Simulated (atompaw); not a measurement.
**Pseudopotential generation for gadolinium: PAW (atompaw), PBEsol**

Aim: build the potential from the settings below, then test how well it stands in for the atom: scattering, ghost states and the plane-wave cutoff that it needs.

Method: atompaw 4.2.0.5, PBEsol, scalar-relativistic.

**1. Settings**

The settings as typed:

```json
{"element": "gadolinium (Gd, Z = 64)", "type": "PAW", "frozen core": "[Kr] 4d10 5s2", "valence charge": "16", "reference configuration": "4f7 5p6 5d1 6s2 6p0", "partial waves": "6s (bound): rc 3.00 bohr; 6s channel at 0.95 Ry: rc 3.00 bohr; 5p (bound): rc 1.75 bohr; 6p (bound, empty): rc 3.00 bohr; 5d (bound): rc 2.70 bohr; 5d channel at 5.2 Ry: rc 2.70 bohr; 4f (bound): rc 1.20 bohr; 4f channel at -0.15 Ry: rc 1.20 bohr", "local potential": "bessel scheme, radius 2.60 bohr", "core correction": "smooth core density matched at 2.90 bohr", "augmentation charge": "sinc compensation charge, radius 2.20 bohr; PAW radius 3.00 bohr; waves and projectors: custom polynom vanderbiltortho"}
```

**2. Generating the potential**

File Gd.input:

```
Gd 64
GGA-PBESOL scalarrelativistic loggrid 2001 logderivrange -4 5 226
6 6 5 4 0 0
6 1 0
5 2 1
4 3 7
0 0 0
c
c
c
c
c
v
c
c
c
v
v
c
c
v
v
3
3.00 2.20 2.60 2.90
y
0.95
n
n
y
5.2
n
y
-0.15
n
custom polynom vanderbiltortho sinc
bessel
3.00
3.00
1.75
3.00
2.70
2.70
1.20
1.20
PWSCFOUT
UPFDX 0.0125d0 UPFXMIN -7.d0 UPFZMESH 64.d0
END
```

Started as:

```console
$ atompaw < Gd.input > Gd.log
```

What the program wrote to the file Gd (summary file):

```text
 Completed calculations for Gd (AE)

 Exchange-correlation type: GGA, Perdew-Burke-Ernzerhof modified (PBEsol)

 Radial integration grid is logarithmic 
 r0 =   1.0575335E-04 h =   6.7682145E-03   n =      2001 rmax =   8.0000000E+01

 Scalar relativistic calculation

 AEatom converged in  38 iterations
   nz     =  64.00
   delta  =       2.662724796378E-15

 All Electron Orbital energies:         
  n  l      occupancy      energy
  1  0      2.0000000E+00 -3.6811085E+03
  2  0      2.0000000E+00 -6.0782381E+02
  3  0      2.0000000E+00 -1.3473375E+02
  4  0      2.0000000E+00 -2.7120607E+01
  5  0      2.0000000E+00 -3.6577213E+00
  6  0      2.0000000E+00 -3.0492785E-01
  2  1      6.0000000E+00 -5.4094474E+02
  3  1      6.0000000E+00 -1.1401908E+02
  4  1      6.0000000E+00 -2.0291670E+01
  5  1      6.0000000E+00 -2.0046977E+00
  6  1      0.0000000E+00 -9.6608630E-02
  3  2      1.0000000E+01 -8.6667090E+01
  4  2      1.0000000E+01 -1.0848046E+01
  5  2      1.0000000E+00 -1.8777688E-01
  4  3      7.0000000E+00 -6.4181747E-01

 Total energy
   Total                    :   -22534.55170799421103

 ---
 Completed calculations for Gd (SC)

 Exchange-correlation type: GGA, Perdew-Burke-Ernzerhof modified (PBEsol)

 Radial integration grid is logarithmic 
 r0 =   1.0575335E-04 h =   6.7682145E-03   n =      2001 rmax =   8.0000000E+01

 Scalar relativistic calculation

 SCatom converged in   4 iterations
   nz     =  64.00
   delta  =       8.612074776651E-15

 Valence Electron Orbital energies:         
  n  l      occupancy      energy
   6  0      2.0000000E+00 -3.0492784E-01
   5  1      6.0000000E+00 -2.0046977E+00
   6  1      0.0000000E+00 -9.6608630E-02
   5  2      1.0000000E+00 -1.8777688E-01
   4  3      7.0000000E+00 -6.4181747E-01

 Total energy
   Total                    :   -22534.55170797429309
   Valence                  :     -628.82773789784426

 PAW parameters: 
       lmax =            3
         rc =    3.0023901880053487     
        irc =         1516
   rc_shape =    2.2140568406952923     
    rc_vloc =    2.6045783925466459     
    rc_core =    2.9024825307724145     
   Vloc: truncated form - Vps(r)=A.sin(qr)/r for r<rc
   Projector type: polynomial pseudization + Vanderbilt ortho.
   Sinc^2 compensation charge shape zeroed at   2.2141E+00

 Number of basis functions     8
 No.   n  nodes  l      Energy         Cp coeff         Occ
  1    6    5    0   -0.3049278E+00  0.7634628E+03  0.2000000E+01
  2  999    6    0    0.9500000E+00  0.2132146E+02  0.0000000E+00
  3    5    3    1   -0.2004698E+01 -0.9733155E-01  0.6000000E+01
  4    6    4    1   -0.9660863E-01  0.4553300E+02  0.0000000E+00
  5    5    2    2   -0.1877769E+00 -0.1191205E+02  0.1000000E+01
  6  999    3    2    0.5200000E+01  0.2104209E+00  0.0000000E+00
  7    4    0    3   -0.6418175E+00 -0.4210057E+01  0.7000000E+01
  8  999    1    3   -0.1500000E+00 -0.1658500E+02  0.0000000E+00

 Eigenvalues of overlap operator (in the basis of projectors):
    1        1.05518022E-01
    2        3.31103761E-01
    3        5.50227490E-01
    4        2.71263648E+00
    5        3.22890242E+01
    6        4.20895627E+01
    7        1.33967440E+02
    8        5.43228430E+02

 Orbital leakage outside PAW augmentation regions
   orb  is_core?  %out_of_sphere
   1 0    T           0.00
   2 0    T           0.00
   3 0    T           0.00
   4 0    T           0.00
   5 0    T           0.28
   6 0    F          75.17
   2 1    T           0.00
   3 1    T          -0.00
   4 1    T           0.00
   5 1    F           1.78
   6 1    F          92.97
   3 2    T           0.00
   4 2    T           0.00
   5 2    F          36.56
   4 3    F           0.43

 Summary of PAW energies
   Total valence energy     :   -628.82773194457275
   Smooth energy            :    103.62137033537567
   One center               :   -732.44910227994842
   Smooth kinetic           :     75.50886962883396
   Vloc energy              :     29.29019199709935
   Smooth exch-corr         :    -12.93630754395214
   One-center xc            :   -476.36834915990505
```

Wall time 9.6 s (1 thread of Intel Xeon 6975P-C, shared host).

Partial waves on a coarse radial grid (AE all-electron, PS pseudo):

| r (bohr) | 4f AE | 4f PS | 5d AE | 5d PS |
| --- | --- | --- | --- | --- |
| 0.115 | 0.1114 | 0.0013 | 0.1607 | 0.0004 |
| 0.231 | 0.5000 | 0.0191 | 0.0559 | 0.0036 |
| 0.346 | 0.8525 | 0.0840 | -0.1640 | 0.0118 |
| 0.462 | 1.0402 | 0.2198 | -0.2602 | 0.0273 |
| 0.577 | 1.0836 | 0.4136 | -0.2244 | 0.0511 |
| 0.692 | 1.0431 | 0.6171 | -0.1153 | 0.0840 |
| 0.808 | 0.9622 | 0.7651 | 0.0208 | 0.1261 |
| 0.923 | 0.8679 | 0.8111 | 0.1540 | 0.1758 |
| 1.038 | 0.7730 | 0.7667 | 0.2726 | 0.2315 |
| 1.154 | 0.6829 | 0.6829 | 0.3726 | 0.2916 |
| 1.269 | 0.6014 | 0.6014 | 0.4517 | 0.3522 |
| 1.385 | 0.5278 | 0.5278 | 0.5128 | 0.4115 |
| 1.500 | 0.4633 | 0.4633 | 0.5572 | 0.4656 |
| 1.615 | 0.4065 | 0.4065 | 0.5879 | 0.5126 |
| 1.731 | 0.3564 | 0.3564 | 0.6074 | 0.5511 |
| 1.846 | 0.3129 | 0.3129 | 0.6177 | 0.5793 |
| 1.962 | 0.2747 | 0.2747 | 0.6208 | 0.5974 |
| 2.077 | 0.2417 | 0.2417 | 0.6182 | 0.6057 |
| 2.192 | 0.2130 | 0.2130 | 0.6114 | 0.6057 |
| 2.308 | 0.1877 | 0.1877 | 0.6012 | 0.5993 |
| 2.423 | 0.1658 | 0.1658 | 0.5887 | 0.5883 |
| 2.538 | 0.1468 | 0.1468 | 0.5746 | 0.5745 |
| 2.654 | 0.1300 | 0.1300 | 0.5592 | 0.5592 |
| 2.769 | 0.1154 | 0.1154 | 0.5431 | 0.5431 |
| 2.885 | 0.1025 | 0.1025 | 0.5265 | 0.5265 |
| 3.000 | 0.0913 | 0.0913 | 0.5098 | 0.5098 |

**3. Logarithmic derivatives**

Taken from the files of the generation run. The phase is arctan(r·u′/u) with u = r·R, unwrapped, with energies in Ry. A pole is an energy at which the radial function vanishes at the test radius. The pseudo phase is shifted by a multiple of π to meet the all-electron one at the reference energy. Levels narrower than the energy grid can be missing from the poles. The last column is the largest difference on the grid between −1 and +1 Ry.

| channel | radius (bohr) | reference (Ry) | poles AE | poles PS | window around the reference with phases within 0.05 rad (Ry) | largest difference near zero (rad) |
| --- | --- | --- | --- | --- | --- | --- |
| s | 3.00 | -0.30 | -3.62, 2.12 | 0.42, 2.16 | -3.4 to 0.4 | 3.141 |
| p | 3.00 | -0.10 | -1.89, 3.38 | -1.89, 3.27 | the whole range | 0.008 |
| d | 3.00 | -0.19 | 0.47 | 0.47 | below 2.3 | 0.004 |
| f | 3.00 | -0.64 | -0.61, 3.15 | -0.61, 3.30 | below 4.2 | 0.002 |

Phases (rad) along the scan:

| E (Ry) | s AE | s PS | f AE | f PS |
| --- | --- | --- | --- | --- |
| -4.00 | 1.348 | -1.754 | 1.415 | 1.416 |
| -3.52 | -1.694 | -1.768 | 1.407 | 1.407 |
| -3.04 | -1.768 | -1.787 | 1.396 | 1.396 |
| -2.56 | -1.802 | -1.812 | 1.384 | 1.384 |
| -2.08 | -1.841 | -1.848 | 1.367 | 1.367 |
| -1.60 | -1.899 | -1.904 | 1.346 | 1.346 |
| -1.12 | -2.000 | -2.004 | 1.312 | 1.312 |
| -0.64 | -2.230 | -2.232 | -1.309 | -1.309 |
| -0.16 | -2.975 | -2.976 | -1.882 | -1.882 |
| 0.32 | -4.079 | -4.093 | -1.986 | -1.986 |
| 0.80 | -4.450 | -7.592 | -2.207 | -2.205 |
| 1.28 | -4.593 | -7.734 | -2.947 | -2.928 |
| 1.76 | -4.671 | -7.810 | -4.116 | -4.090 |
| 2.24 | -4.724 | -7.861 | -4.490 | -4.473 |
| 2.72 | -4.768 | -7.902 | -4.635 | -4.618 |
| 3.20 | -4.811 | -7.940 | -4.719 | -4.699 |
| 3.68 | -4.860 | -7.980 | -4.787 | -4.758 |
| 4.16 | -4.929 | -8.032 | -4.860 | -4.811 |
| 4.64 | -5.050 | -8.111 | -4.969 | -4.872 |

**4. Plane-wave convergence, by spherical Bessel functions**

A separate test, outside the generator: the pseudo-atom's Hamiltonian at the reference potential is diagonalised in spherical Bessel functions j_l(qr) that vanish at 20 bohr, with q² up to the cutoff.

All-electron valence levels (Ry): 6s -0.3049, 5p -2.0047, 6p -0.0966, 5d -0.1878, 4f -0.6418. The lowest levels of each channel (Ry) by cutoff; the last column sums, over occupied levels, occupation times the distance from the level at 400 Ry. A positive value at high cutoff is not a bound level.

| cutoff (Ry) | s #1 | p #1 | p #2 | d #1 | f #1 | Σ f·Δε (mRy) |
| --- | --- | --- | --- | --- | --- | --- |
| 8 | -0.3048 | -1.7134 | -0.0964 | -0.1672 | 0.0975 | 6944.1 |
| 15 | -0.3049 | -2.0022 | -0.0966 | -0.1873 | 0.0975 | 5190.9 |
| 25 | -0.3049 | -2.0043 | -0.0966 | -0.1878 | 0.0975 | 5177.4 |
| 40 | -0.3049 | -2.0047 | -0.0966 | -0.1878 | 0.0973 | 5173.7 |
| 55 | -0.3049 | -2.0047 | -0.0966 | -0.1878 | -0.4210 | 1545.7 |
| 70 | -0.3049 | -2.0047 | -0.0966 | -0.1878 | -0.6103 | 220.8 |
| 100 | -0.3049 | -2.0047 | -0.0966 | -0.1878 | -0.6345 | 51.4 |
| 140 | -0.3049 | -2.0047 | -0.0966 | -0.1878 | -0.6409 | 6.6 |
| 200 | -0.3049 | -2.0047 | -0.0966 | -0.1878 | -0.6416 | 1.7 |
| 230 | -0.3049 | -2.0047 | -0.0966 | -0.1878 | -0.6417 | 0.6 |
| 300 | -0.3049 | -2.0047 | -0.0966 | -0.1878 | -0.6418 | 0.1 |
| 400 | -0.3049 | -2.0047 | -0.0966 | -0.1878 | -0.6418 | 0.0 |

The sum stays within 10 mRy from 140 Ry and within 1 mRy from 230 Ry. The sum leaves out empty levels, which can need more. Ghost test: no level below the all-electron spectrum of its channel (s, p, d, f tested).

**5. Results**

```
                                                quantity                                      value
               cutoffs for 10 and 1 mRy, occupied levels                          140 Ry and 230 Ry
                                            bound ghosts                                 none found
largest phase difference near zero energy, channels read                                  3.141 rad
         lowest eigenvalue of the overlap (Bessel basis)                                  0.308 (s)
        share of valence orbitals outside the PAW sphere  6s 75 %, 5p 2 %, 6p 93 %, 5d 37 %, 4f 0 %
                                                UPF file                                    written
```

The potential is very hard: the looser tolerance needs 140 Ry. The slowest occupied level is 4f: taken alone it needs 140 Ry to come within 1 mRy, against 18 Ry for 5p. It is free of bound ghosts as far as tested. Near zero energy the largest phase difference among the channels read is 3.14 rad, in the s channel. A step near π is an extra or missing state, not a misfit of shape. The pseudo curves have a pole with no partner nearby in the atom's: s at 0.42 Ry. At positive energy that is a spurious or a displaced resonance.
